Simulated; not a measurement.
# SiCNClF2 (SMILES N#C[Si](F)(F)Cl) at MP2/cc-pVDZ

What is the vertical ionisation energy of SiCNClF2 at MP2/cc-pVDZ? 

The results are computed with an electronic-structure code.

134 further runs of the same task are left out: 4 that didn't finish, 130 set aside as unsound or not needed. Runs told in other sessions of the task aren't counted.

### 1 Starting point

SiCNClF2: 6 atoms, total charge 0, spin state singlet. As SMILES, `N#C[Si](F)(F)Cl`. Geometry: relaxed at PBE0-D4/def2-TZVP.

Bond lengths: N1–C2 1.150 Å, C2–Si3 1.827 Å, Si3–F4 1.567 Å, Si3–F5 1.567 Å, Si3–Cl6 1.998 Å. Angles: N1–C2–Si3 179.1°, C2–Si3–F4 108.2°, C2–Si3–F5 108.2°, C2–Si3–Cl6 110.3°, F4–Si3–F5 108.8°, F4–Si3–Cl6 110.6°, F5–Si3–Cl6 110.6°.

### 2 A single-point energy at MP2/cc-pVDZ

The input, molecule.yaml:

```yaml
crystal:
  periodic: [false, false, false]
  atoms:
    - symbol: "N"
      position_ang: [1.925400, -1.092200, 1.077400]
    - symbol: C
      position_ang: [1.030100, -0.609300, 0.540000]
    - symbol: Si
      position_ang: [-0.394400, 0.176700, -0.290300]
    - symbol: F
      position_ang: [-1.487900, -0.920300, -0.527700]
    - symbol: F
      position_ang: [0.087600, 0.719200, -1.679000]
    - symbol: Cl
      position_ang: [-1.118900, 1.661900, 0.833400]
basis:
  gaussian:
    orbitals: cc-pVDZ
correlation:
  method: mp2
  frozen_orbitals: {C: 1, Cl: 5, F: 1, "N": 1, Si: 5}
accuracy: high
```

Started as:

```console
$ dft run molecule.yaml --threads 1 --pin off --max-ram 3480MiB --events-out events.jsonl --progress --plain --runs-dir runs
```

Log:

```text
Warning: RAYON_NUM_THREADS=1 ignored (pool sized by the plan → 1); use --threads N
Functional definition: HF
  name "HF"
  exchange = exact_x
  correlation = 0
1986 factors; integrals over basis functions are off by at most 3.1e-9 eV
mean field evaluation 1: about -28290.0757 eV, gradient 4.2e1 eV
mean field evaluation 2: about -28290.7045 eV, gradient 4.3e1 eV
mean field evaluation 4: about -28294.6171 eV, gradient 4.3e0 eV
mean field evaluation 8: about -28294.7070 eV, gradient 6.1e-1 eV
mean field evaluation 16: about -28294.7080 eV, gradient 2.1e-8 eV
mean field -28294.70804301 eV, -1039.8113417387 hartree, gradient 2.1e-8 eV, S^2 0.000000; 0 other end points of the search recorded, 0 dependent functions left out
14 core orbitals not correlated: weight in the atoms' cores, before any rotation towards them, 1.000 or more for the frozen orbitals, at most 0.000 for the correlated occupied ones
reference -28294.70804301 eV, -1039.8113417387 hartree; 17, 17 occupied and 61, 61 virtual orbitals, 1986 factors
second order -23.57349920 eV of doubles, -0.00000000 eV of singles
Total energy: -28318.28154221 eV, -1040.6776518557 hartree
```

Run time: 6 s. Hardware: 1 thread of Arm Neoverse V1, shared host; peak memory 0.28 GiB.

### 3 The doublet cation at the same level

The input, input.yaml:

```yaml
basis:
  gaussian:
    orbitals: cc-pVDZ
crystal:
  periodic: [false, false, false]
  atoms:
    - {symbol: "N", position_ang: [1.925400, -1.092200, 1.077400]}
    - {symbol: C, position_ang: [1.030100, -0.609300, 0.540000]}
    - {symbol: Si, position_ang: [-0.394400, 0.176700, -0.290300]}
    - {symbol: F, position_ang: [-1.487900, -0.920300, -0.527700]}
    - {symbol: F, position_ang: [0.087600, 0.719200, -1.679000]}
    - {symbol: Cl, position_ang: [-1.118900, 1.661900, 0.833400]}
total_charge: 1
magnetization:
  spin_polarized: true
  initial_magnetization: 1
correlation:
  method: mp2
  frozen_orbitals: {C: 1, Cl: 5, F: 1, "N": 1, Si: 5}
accuracy: high
```

Started as:

```console
$ dft run input.yaml --threads 1 --pin off --max-ram 3480MiB --events-out events.jsonl --progress --plain --runs-dir runs
```

Log (excerpt; [...] marks lines left out):

```text
Warning: RAYON_NUM_THREADS=1 ignored (pool sized by the plan → 1); use --threads N
[... 2 set-up lines as earlier in the session ...]
[...]
1988 factors; integrals over basis functions are off by at most 3.1e-9 eV
[...]
mean field -28282.47450354 eV, -1039.3617674552 hartree, gradient 2.1e-8 eV, S^2 0.759321; 19 other end points of the search recorded, 0 dependent functions left out
14 core orbitals not correlated: weight in the atoms' cores, before any rotation towards them, 1.000 or more for the frozen orbitals, at most 0.000 for the correlated occupied ones
reference -28282.47450354 eV, -1039.3617674552 hartree; 17, 16 occupied and 61, 62 virtual orbitals, 1988 factors
second order -21.98182225 eV of doubles, -0.00000000 eV of singles
Total energy: -28304.45632578 eV, -1040.1695845229 hartree
```

Wall time 60 s (1 thread of Arm Neoverse V1, shared host); peak memory 0.59 GiB.

### 4 What came out

Level: MP2/cc-pVDZ, 14 core orbitals frozen.

| quantity | value |
| --- | --- |
| singlet SiCNClF2: total energy | -1040.67765 Eh |
| singlet SiCNClF2: correlation energy (14 core orbitals frozen) | -866.3 mEh |
| doublet cation: total energy | -1040.16958 Eh |
| doublet cation: correlation energy (14 core orbitals frozen) | -807.8 mEh |
| doublet cation: ⟨S²⟩ of the reference determinant | 0.759 |
| vertical ionisation energy (to the doublet cation) | 13.825 eV |

**Reading.** The vertical ionisation energy comes to 13.83 eV (319 kcal/mol).
